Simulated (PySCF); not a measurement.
# One shape, several levels: GaHF (SMILES [F][GaH])

Aim: a comparison of 6 runs (UHF/STO-3G, UHF/3-21G, UHF/def2-SVP, UPBE0/def2-SVP, UTPSS/def2-SVPD, UPBE/def2-TZVP) of GaHF. Input form: a Python script.

Program for the calculation: PySCF 2.14.0.

## Step 1: Starting point

GaHF: 3 atoms, total charge 0, spin state doublet. As SMILES, `[F][GaH]`. Geometry: relaxed at PBE0-D4/def2-TZVP.

Bond lengths: F1–Ga2 1.767 Å, Ga2–H3 1.610 Å. Angles: F1–Ga2–H3 114.1°.

## Step 2: Energy and forces at UHF/STO-3G (run 1)

The input, calc.py:

```python
import pyscf.grad
from pyscf import gto, scf

mol = gto.M(
    atom='F -1.252000 0.451400 -0.644800; Ga 0.292400 0.469800 0.214100; H 0.948600 -0.985900 0.417400',
    basis='sto-3g',
    max_memory=1860,
    verbose=3,
    spin=1,
)

hf = scf.UHF(mol)
hf.conv_tol = 1e-10
hf.kernel()
if not hf.converged:
    hf = hf.newton().run(hf.mo_coeff, hf.mo_occ)

e_final = hf.e_tot
print('Final energy', e_final)
grad = hf.Gradients().kernel()
hf.analyze()
```

The run is started by

```console
$ OMP_NUM_THREADS=1 python calc.py
```

What it wrote:

```text
SCF not converged.
SCF energy = -1999.43406197561 after 50 cycles  <S^2> = 0.96658717  2S+1 = 2.2059802
converged SCF energy = -1999.43406205998  <S^2> = 0.96649199  2S+1 = 2.2058939
Final energy -1999.4340620599792
--------------- SecondOrderUHF gradients ---------------
         x                y                z
0 F    -0.0575395228    -0.0000582091    -0.0319306488
1 Ga     0.0339334598     0.0509488493     0.0244540815
2 H     0.0236060629    -0.0508906402     0.0074765672
----------------------------------------------
**** MO energy ****
                             alpha | beta                alpha | beta
MO #1   energy= -374.779037875391  | -374.777605773438  occ= 1 | 1
MO #2   energy= -46.8460654776476  | -46.8470002142311  occ= 1 | 1
MO #3   energy= -42.0673560853128  | -42.0719947292414  occ= 1 | 1
MO #4   energy= -42.0658611945575  | -42.0686755585481  occ= 1 | 1
MO #5   energy= -42.0602806906293  | -42.0559325528063  occ= 1 | 1
MO #6   energy= -25.8294102816053  | -25.8266187261741  occ= 1 | 1
MO #7   energy= -5.88183593537197  | -5.8861430392833   occ= 1 | 1
MO #8   energy= -4.03310833343356  | -4.03849929339896  occ= 1 | 1
MO #9   energy= -4.02103797589996  | -4.03598164797407  occ= 1 | 1
MO #10  energy= -4.0089699925291   | -4.00773370416995  occ= 1 | 1
MO #11  energy= -1.40642316671695  | -1.39188838711567  occ= 1 | 1
MO #12  energy= -0.548056045835443 | -0.503817969483553 occ= 1 | 1
MO #13  energy= -0.475928653731202 | -0.474709907453804 occ= 1 | 1
MO #14  energy= -0.457118860072017 | -0.457909234175306 occ= 1 | 1
MO #15  energy= -0.451068432128233 | -0.44440147547215  occ= 1 | 1
MO #16  energy= -0.44259225392151  | -0.439583805089445 occ= 1 | 1
MO #17  energy= -0.42728309538499  | -0.410824418139442 occ= 1 | 1
MO #18  energy= -0.421416730864402 | -0.404267476475807 occ= 1 | 1
MO #19  energy= -0.379303981138398 | -0.370004034884553 occ= 1 | 1
MO #20  energy= -0.266475149241871 | -0.316740904886596 occ= 1 | 1
MO #21  energy= -0.255880970001074 | 0.156030384735153  occ= 1 | 0
MO #22  energy= 0.181521474080806  | 0.198268500493823  occ= 0 | 0
MO #23  energy= 0.396674655835675  | 0.428244803281961  occ= 0 | 0
MO #24  energy= 0.485980509051007  | 0.545799973870383  occ= 0 | 0

To work with the spin densities directly, `use mulliken_meta_spin()` only printing them here.

 ** Mulliken spin pop alpha/beta on meta-lowdin orthogonal AOs **
 ** Mulliken Spin Density (per atom)  **
spin density of  0 F =      0.07422
spin density of  1 Ga =      0.83632
spin density of  2 H =      0.08946
 ** Mulliken pop alpha/beta on meta-lowdin orthogonal AOs **
 ** Mulliken atomic charges   ( Nelec_alpha | Nelec_beta ) **
charge of  0F =     -0.20098  (     4.63760      4.56338 )
charge of  1Ga =      0.27578  (    15.78027     14.94395 )
charge of  2H =     -0.07480  (     0.58213      0.49267 )
Dipole moment(X, Y, Z, Debye):  0.72532,  0.21690,  0.42638
```

Run time: 1 s. Hardware: 1 thread of Arm Neoverse V2, shared host; peak memory 0.12 GiB.

## Step 3: Energy and gradient at UHF/3-21G (run 2)

The input, calc.py:

```python
import pyscf.grad
from pyscf import gto, scf

molecule = gto.M(
    atom='''
F     -1.252000     0.451400    -0.644800
Ga     0.292400     0.469800     0.214100
H      0.948600    -0.985900     0.417400
''',
    verbose=3,
    max_memory=1860,
    spin=1,
    basis='3-21g',
)

mf = scf.UHF(molecule)
mf.conv_tol = 1e-10
mf.kernel()
if not mf.converged:
    mf = mf.newton().run(mf.mo_coeff, mf.mo_occ)

energy = mf.e_tot
print('Final energy', energy)
grad = mf.Gradients().kernel()
dip = mf.dip_moment()
pop, q = mf.mulliken_pop()
```

The run is started by

```console
$ OMP_NUM_THREADS=1 python calc.py
```

What it wrote:

```text
converged SCF energy = -2013.32381471969  <S^2> = 0.76000863  2S+1 = 2.0099837
Final energy -2013.3238147196876
--------------- UHF gradients ---------------
         x                y                z
0 F    -0.0334723353    -0.0017754522    -0.0187672930
1 Ga     0.0345331729     0.0026622468     0.0194538114
2 H    -0.0010608376    -0.0008867946    -0.0006865184
----------------------------------------------
Dipole moment(X, Y, Z, Debye):  2.07370,  0.61804,  1.21879
 ** Mulliken pop       alpha | beta **
pop of  0 F 1s        0.99218 | 0.99213
pop of  0 F 2s        0.21963 | 0.21786
pop of  0 F 3s        0.77072 | 0.77129
pop of  0 F 2px       0.39137 | 0.38074
pop of  0 F 2py       0.43732 | 0.42327
pop of  0 F 2pz       0.41194 | 0.40834
pop of  0 F 3px       0.50257 | 0.49915
pop of  0 F 3py       0.53824 | 0.53646
pop of  0 F 3pz       0.52549 | 0.52588
pop of  1 Ga 1s        0.99994 | 0.99991
pop of  1 Ga 2s        0.99942 | 0.99927
pop of  1 Ga 3s        0.99817 | 0.99677
pop of  1 Ga 4s        0.49253 | 0.33002
pop of  1 Ga 5s        0.30334 | 0.12436
pop of  1 Ga 2px       0.99929 | 0.99929
pop of  1 Ga 2py       0.99941 | 0.99929
pop of  1 Ga 2pz       0.99928 | 0.99927
pop of  1 Ga 3px       0.99292 | 0.99304
pop of  1 Ga 3py       0.99408 | 0.99239
pop of  1 Ga 3pz       0.99185 | 0.99186
pop of  1 Ga 4px       0.14658 | 0.12687
pop of  1 Ga 4py       0.31739 | 0.11828
pop of  1 Ga 4pz       0.07731 | 0.05363
pop of  1 Ga 5px       0.01642 | 0.01285
pop of  1 Ga 5py       0.14716 | 0.02951
pop of  1 Ga 5pz       0.02276 | 0.01430
pop of  1 Ga 3dxy      0.99793 | 0.99730
pop of  1 Ga 3dyz      0.99981 | 0.99972
pop of  1 Ga 3dz^2     0.99812 | 0.99776
pop of  1 Ga 3dxz      0.99462 | 0.99444
pop of  1 Ga 3dx2-y2    0.99374 | 0.99454
pop of  2 H 1s        0.23466 | 0.14817
pop of  2 H 2s        0.49382 | 0.33203
In total            21.00000 | 20.00000
 ** Mulliken atomic charges   ( Nelec_alpha | Nelec_beta ) **
charge of  0F =     -0.54459  (     4.78946      4.75513 )
charge of  1Ga =      0.75328  (    15.48205     14.76467 )
charge of  2H =     -0.20869  (     0.72849      0.48020 )
```

Run time: 0.82 s. Hardware: 1 thread of Arm Neoverse V2, shared host; peak memory 0.12 GiB.

Run 3 isn't shown in full; the table further down has it.

## Step 4: Energy and gradient at UPBE0/def2-SVP (run 4)

The input, input.py:

```python
import pyscf.grad
from pyscf import gto, dft

mol = gto.M(
    atom='F -1.252000 0.451400 -0.644800; Ga 0.292400 0.469800 0.214100; H 0.948600 -0.985900 0.417400',
    basis='def2-svp',
    verbose=4,
    spin=1,
    charge=0,
    max_memory=1860,
)

calc0 = dft.UKS(mol, xc='pbe0')
calc0.grids.level = 5
calc0.conv_tol = 1e-10
calc0.kernel()
if not calc0.converged:
    calc0 = calc0.newton().run(calc0.mo_coeff, calc0.mo_occ)

e_final = calc0.e_tot
print('E = %.10f Eh' % e_final)
grad = calc0.Gradients().kernel()
calc0.analyze()
```

The run is started by

```console
$ OMP_NUM_THREADS=1 python input.py
```

What it wrote:

```text
PySCF version 2.14.0

[INPUT] num. atoms = 3
[INPUT] num. electrons = 41
[INPUT] charge = 0
[INPUT] spin (= nelec alpha-beta = 2S) = 1
[INPUT] symmetry False subgroup None
[INPUT] Mole.unit = angstrom
[INPUT] Symbol           X                Y                Z      unit          X                Y                Z       unit  Magmom
[INPUT]  1 F     -1.252000000000   0.451400000000  -0.644800000000 AA   -2.365937107955   0.853022372629  -1.218495405120 Bohr   0.0
[INPUT]  2 Ga     0.292400000000   0.469800000000   0.214100000000 AA    0.552555918823   0.887793333321   0.404590363269 Bohr   0.0
[INPUT]  3 H      0.948600000000  -0.985900000000   0.417400000000 AA    1.792594201762  -1.863080986209   0.788771684393 Bohr   0.0

nuclear repulsion = 95.4131372771921
number of shells = 21
number of NR pGTOs = 105
number of NR cGTOs = 51
basis = def2-svp
ecp = {}

[... 84 lines left out ...]
converged SCF energy = -2024.61303980015  <S^2> = 0.75488822  2S+1 = 2.0048823
[... 13 lines left out ...]
Nuclear Repulsion Energy =              95.413137277192078
[... 1 line left out ...]
Two-electron Energy =                  893.998787355381410
[... 1 line left out ...]
DFT Exchange-Correlation Energy =      -85.561455525064332
[... 4 lines left out ...]
MO #2   energy= -46.0547748653791  | -46.0541252374825  occ= 1 | 1
[... 2 lines left out ...]
MO #51  energy= 3.49671557410743   | 3.50254556156413   occ= 0 | 0
[... 71 lines left out ...]
Dipole moment(X, Y, Z, Debye):  1.80416,  0.19059,  1.02204
```

Run time: 9.9 s. Hardware: 1 thread of Arm Neoverse V2, shared host; peak memory 0.53 GiB.

Run 5 isn't shown in full; the table further down has it.

## Step 5: Energy and gradient at UPBE/def2-TZVP (run 6)

The input, input.py:

```python
import pyscf.grad
from pyscf import gto, dft

molecule = gto.Mole()
molecule.atom = '''
F   -1.252000   0.451400  -0.644800
Ga   0.292400   0.469800   0.214100
H    0.948600  -0.985900   0.417400
'''
molecule.verbose = 4
molecule.max_memory = 1860
molecule.spin = 1
molecule.basis = 'def2-tzvp'
molecule.charge = 0
molecule.build()

calc0 = dft.UKS(molecule, xc='pbe')
calc0.conv_tol = 1e-10
calc0.grids.level = 5
calc0.kernel()
if not calc0.converged:
    calc0 = calc0.newton().run(calc0.mo_coeff, calc0.mo_occ)

energy = calc0.e_tot
print('E(%s) = %.9f' % ('PBE', energy))
grad = calc0.Gradients().kernel()
dip = calc0.dip_moment()
pop, q = calc0.mulliken_pop()
```

The run is started by

```console
$ OMP_NUM_THREADS=1 python input.py
```

What it wrote:

```text
PySCF version 2.14.0

[INPUT] num. atoms = 3
[INPUT] num. electrons = 41
[INPUT] charge = 0
[INPUT] spin (= nelec alpha-beta = 2S) = 1
[INPUT] symmetry False subgroup None
[INPUT] Mole.unit = angstrom
[INPUT] Symbol           X                Y                Z      unit          X                Y                Z       unit  Magmom
[INPUT]  1 F     -1.252000000000   0.451400000000  -0.644800000000 AA   -2.365937107955   0.853022372629  -1.218495405120 Bohr   0.0
[INPUT]  2 Ga     0.292400000000   0.469800000000   0.214100000000 AA    0.552555918823   0.887793333321   0.404590363269 Bohr   0.0
[INPUT]  3 H      0.948600000000  -0.985900000000   0.417400000000 AA    1.792594201762  -1.863080986209   0.788771684393 Bohr   0.0

nuclear repulsion = 95.4131372771921
number of shells = 31
number of NR pGTOs = 154
number of NR cGTOs = 85
basis = def2-tzvp
ecp = {}

[... 37 lines left out ...]
WARN: HOMO -0.168322838419193 >= LUMO -0.168322838419179
[... 50 lines left out ...]
converged SCF energy = -2024.9518119127  <S^2> = 0.75314811  2S+1 = 2.0031456
[... 2 lines left out ...]
******** <class 'pyscf.grad.uks.Gradients'> for <class 'pyscf.dft.uks.UKS'> ********
unit = Eh/Bohr
grid_response = False
--------------- UKS gradients ---------------
         x                y                z
0 F     0.0091931316     0.0001519035     0.0051510485
1 Ga    -0.0075921305    -0.0038214321    -0.0046345813
2 H    -0.0016067874     0.0036679400    -0.0004863883
----------------------------------------------
Dipole moment(X, Y, Z, Debye):  1.75226,  0.13286,  0.98687
 ** Mulliken pop       alpha | beta **
pop of  0 F 1s        0.38695 | 0.38690
pop of  0 F 2s        0.59775 | 0.59785
pop of  0 F 3s        0.31066 | 0.30871
[... 82 lines of this table left out ...]
In total            21.00000 | 20.00000
 ** Mulliken atomic charges   ( Nelec_alpha | Nelec_beta ) **
charge of  0F =     -0.32947  (     4.69109      4.63838 )
charge of  1Ga =      0.37213  (    15.65225     14.97562 )
charge of  2H =     -0.04265  (     0.65666      0.38600 )
```

Run time: 20 s. Hardware: 1 thread of Arm Neoverse V2, shared host; peak memory 0.85 GiB.

## Step 6: Overview of the runs

```
run            level  integration grid   energy (Eh)  dipole moment (D)  HOMO energy (eV)  LUMO energy (eV)  wall time
  1       UHF/STO-3G                 –  -1999.434062               0.87             -6.96              4.25        1 s
  2        UHF/3-21G                 –  -2013.323815               2.48             -8.71              0.47     0.82 s
  3     UHF/def2-SVP                 –  -2022.944744               2.55             -9.22              0.45      1.7 s
  4   UPBE0/def2-SVP                 5  -2024.613040               2.08             -6.40             -3.05      9.9 s
  5  UTPSS/def2-SVPD                 5  -2024.979530               2.18             -5.59             -3.99       28 s
  6   UPBE/def2-TZVP                 5  -2024.951812               2.02             -5.36             -4.03       20 s
```

## Step 7: Outcome

| quantity | value |
| --- | --- |
| run 6: total energy | -2024.95181 Eh |
| run 6: dipole moment | 2.02 D |
| run 6: HOMO energy (highest over α and β) | -5.36 eV |
| run 6: LUMO energy (lowest over α and β) | -4.03 eV |
| run 6: ⟨S²⟩ | 0.753 |
| run 6: largest force on an atom | 0.542 eV/Å |

In words: The dipole moment (its size) runs from 0.87 D (UHF/STO-3G) to 2.55 D (UHF/def2-SVP). Totals of different functionals can't be ranked against each other. In run 1 the basis is minimal, so the values are rough. Spin contamination of the reference: run 1 ⟨S²⟩ = 0.97. All runs together took 62 s, the longest 28 s.
